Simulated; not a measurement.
# C5H10O2 (methyl butyrate): MP2/6-31G(d) (spherical functions)

Aim: the vertical ionisation energy of C5H10O2 (methyl butyrate) at MP2/6-31G* (spherical functions), from 2 runs. 

The calculation is run with an electronic-structure code.

35 further runs of the same task are left out: 35 set aside as unsound or not needed. Runs told in other sessions of the task aren't counted.

### 1 The system as given

C5H10O2 has 17 atoms, charge 0, and is taken as a singlet. SMILES: `CCCC(=O)OC`. Geometry: relaxed at PBE0-D4/def2-TZVP. This is one conformer, not always the lowest.

Bond lengths: C1–C2 1.518 Å, C2–C3 1.516 Å, C3–C4 1.502 Å, C4–O5 1.201 Å, C4–O6 1.341 Å, O6–C7 1.423 Å, C1–H8 1.094 Å, C1–H9 1.094 Å, C1–H10 1.092 Å, C2–H11 1.093 Å, C2–H12 1.093 Å, C3–H13 1.096 Å, C3–H14 1.096 Å, C7–H15 1.088 Å, C7–H16 1.091 Å, C7–H17 1.091 Å. Some angles: C1–C2–C3 112.1°, C2–C3–C4 113.4°, C3–C4–O5 125.8°, C3–C4–O6 111.0°, O5–C4–O6 123.2°, C4–O6–C7 115.3°, C1–C2–H11 110.3°, C1–C2–H12 110.3°, C3–C2–H11 109.1°, C3–C2–H12 109.1°.

### 2 A single-point energy at MP2/6-31G(d) (spherical functions)

Contents of run.yaml:

```yaml
basis:
  gaussian:
    orbitals: 6-31G_st_-spherical.json
crystal:
  periodic: [false, false, false]
  atoms:
    - symbol: C
      position_ang: [-1.209710, -0.625650, 2.539720]
    - symbol: C
      position_ang: [-0.345350, 0.174680, 1.581900]
    - symbol: C
      position_ang: [-0.351530, -0.409610, 0.183280]
    - symbol: C
      position_ang: [0.496450, 0.360310, -0.789150]
    - symbol: O
      position_ang: [1.135770, 1.345660, -0.536280]
    - symbol: O
      position_ang: [0.455900, -0.196310, -2.008910]
    - symbol: C
      position_ang: [1.230690, 0.463490, -3.003510]
    - symbol: H
      position_ang: [-2.251150, -0.654750, 2.206570]
    - symbol: H
      position_ang: [-0.861910, -1.659530, 2.620600]
    - symbol: H
      position_ang: [-1.195040, -0.192400, 3.541880]
    - symbol: H
      position_ang: [-0.688260, 1.211900, 1.538190]
    - symbol: H
      position_ang: [0.684240, 0.218820, 1.947010]
    - symbol: H
      position_ang: [-1.367540, -0.453240, -0.224520]
    - symbol: H
      position_ang: [0.003150, -1.446290, 0.184310]
    - symbol: H
      position_ang: [1.088690, -0.106780, -3.918970]
    - symbol: H
      position_ang: [0.890450, 1.491310, -3.138370]
    - symbol: H
      position_ang: [2.285150, 0.478410, -2.723730]
accuracy: high
correlation:
  method: mp2
  frozen_orbitals: {C: 1, H: 0, O: 1}
```

The basis set 6-31G* is read from a file made from the Basis Set Exchange's data (not shown).

Started as:

```sh
$ dft run run.yaml --threads 1 --pin off --max-ram 3480MiB --events-out events.jsonl --progress --plain --runs-dir runs
```

Log:

```text
Warning: RAYON_NUM_THREADS=1 ignored (pool sized by the plan → 1); use --threads N
Functional definition: HF
  name "HF"
  exchange = exact_x
  correlation = 0
2997 factors; integrals over basis functions are off by at most 2.1e-8 eV
mean field evaluation 1: about -9380.7348 eV, gradient 4.5e1 eV
mean field evaluation 2: about -9380.7398 eV, gradient 4.5e1 eV
mean field evaluation 4: about -9385.2322 eV, gradient 5.5e0 eV
mean field evaluation 8: about -9385.3200 eV, gradient 4.6e-1 eV
mean field -9385.32164406 eV, -344.9042088196 hartree, gradient 2.1e-8 eV, S^2 0.000000; 0 other end points of the search recorded, 0 dependent functions left out
7 core orbitals not correlated: weight in the atoms' cores, before any rotation towards them, 1.000 or more for the frozen orbitals, at most 0.000 for the correlated occupied ones
reference -9385.32164406 eV, -344.9042088196 hartree; 21, 21 occupied and 90, 90 virtual orbitals, 2997 factors
second order -26.86253637 eV of doubles, -0.00000000 eV of singles
Total energy: -9412.18418043 eV, -345.8913888232 hartree
```

Wall time 10 s (1 thread of Arm Neoverse V2, shared host); peak memory 0.45 GiB.

### 3 The doublet cation, same level

Contents of input.yaml:

```yaml
crystal:
  periodic: [false, false, false]
  atoms:
    - {symbol: C, position_ang: [-1.209710, -0.625650, 2.539720]}
    - {symbol: C, position_ang: [-0.345350, 0.174680, 1.581900]}
    - {symbol: C, position_ang: [-0.351530, -0.409610, 0.183280]}
    - {symbol: C, position_ang: [0.496450, 0.360310, -0.789150]}
    - {symbol: O, position_ang: [1.135770, 1.345660, -0.536280]}
    - {symbol: O, position_ang: [0.455900, -0.196310, -2.008910]}
    - {symbol: C, position_ang: [1.230690, 0.463490, -3.003510]}
    - {symbol: H, position_ang: [-2.251150, -0.654750, 2.206570]}
    - {symbol: H, position_ang: [-0.861910, -1.659530, 2.620600]}
    - {symbol: H, position_ang: [-1.195040, -0.192400, 3.541880]}
    - {symbol: H, position_ang: [-0.688260, 1.211900, 1.538190]}
    - {symbol: H, position_ang: [0.684240, 0.218820, 1.947010]}
    - {symbol: H, position_ang: [-1.367540, -0.453240, -0.224520]}
    - {symbol: H, position_ang: [0.003150, -1.446290, 0.184310]}
    - {symbol: H, position_ang: [1.088690, -0.106780, -3.918970]}
    - {symbol: H, position_ang: [0.890450, 1.491310, -3.138370]}
    - {symbol: H, position_ang: [2.285150, 0.478410, -2.723730]}
basis:
  gaussian:
    orbitals: 6-31G_st_-spherical.json
total_charge: 1
magnetization:
  spin_polarized: true
  initial_magnetization: 1
correlation:
  method: mp2
  frozen_orbitals: {C: 1, H: 0, O: 1}
accuracy: high
```

The basis set 6-31G* is read from a file made from the Basis Set Exchange's data (not shown).

Started as:

```sh
$ dft run input.yaml --threads 1 --pin off --max-ram 3480MiB --events-out events.jsonl --progress --plain --runs-dir runs
```

Log (excerpt; [...] marks lines left out):

```text
Warning: RAYON_NUM_THREADS=1 ignored (pool sized by the plan → 1); use --threads N
Functional definition: HF
  name "HF"
[...]
2996 factors; integrals over basis functions are off by at most 2.1e-8 eV
[...]
mean field -9376.37768123 eV, -344.5755242481 hartree, gradient 2.9e-8 eV, S^2 0.764479; 14 other end points of the search recorded, 0 dependent functions left out
7 core orbitals not correlated: weight in the atoms' cores, before any rotation towards them, 1.000 or more for the frozen orbitals, at most 0.000 for the correlated occupied ones
reference -9376.37768123 eV, -344.5755242481 hartree; 21, 20 occupied and 90, 91 virtual orbitals, 2996 factors
second order -25.43597436 eV of doubles, -0.00000000 eV of singles
Total energy: -9401.81365559 eV, -345.5102790646 hartree
```

It took 66 s on 1 thread of Arm Neoverse V2, shared host; peak memory 0.58 GiB.

### 4 Summary of results

Level: MP2/6-31G* (spherical functions), 7 core orbitals frozen.

```
                                                    quantity          value
                               singlet C5H10O2: total energy  -345.89139 Eh
singlet C5H10O2: correlation energy (7 core orbitals frozen)     -987.2 mEh
                                doublet cation: total energy  -345.51028 Eh
 doublet cation: correlation energy (7 core orbitals frozen)     -934.8 mEh
           doublet cation: ⟨S²⟩ of the reference determinant          0.764
          vertical ionisation energy (to the doublet cation)      10.371 eV
```

Removing an electron at fixed nuclei costs 10.37 eV (239 kcal/mol).
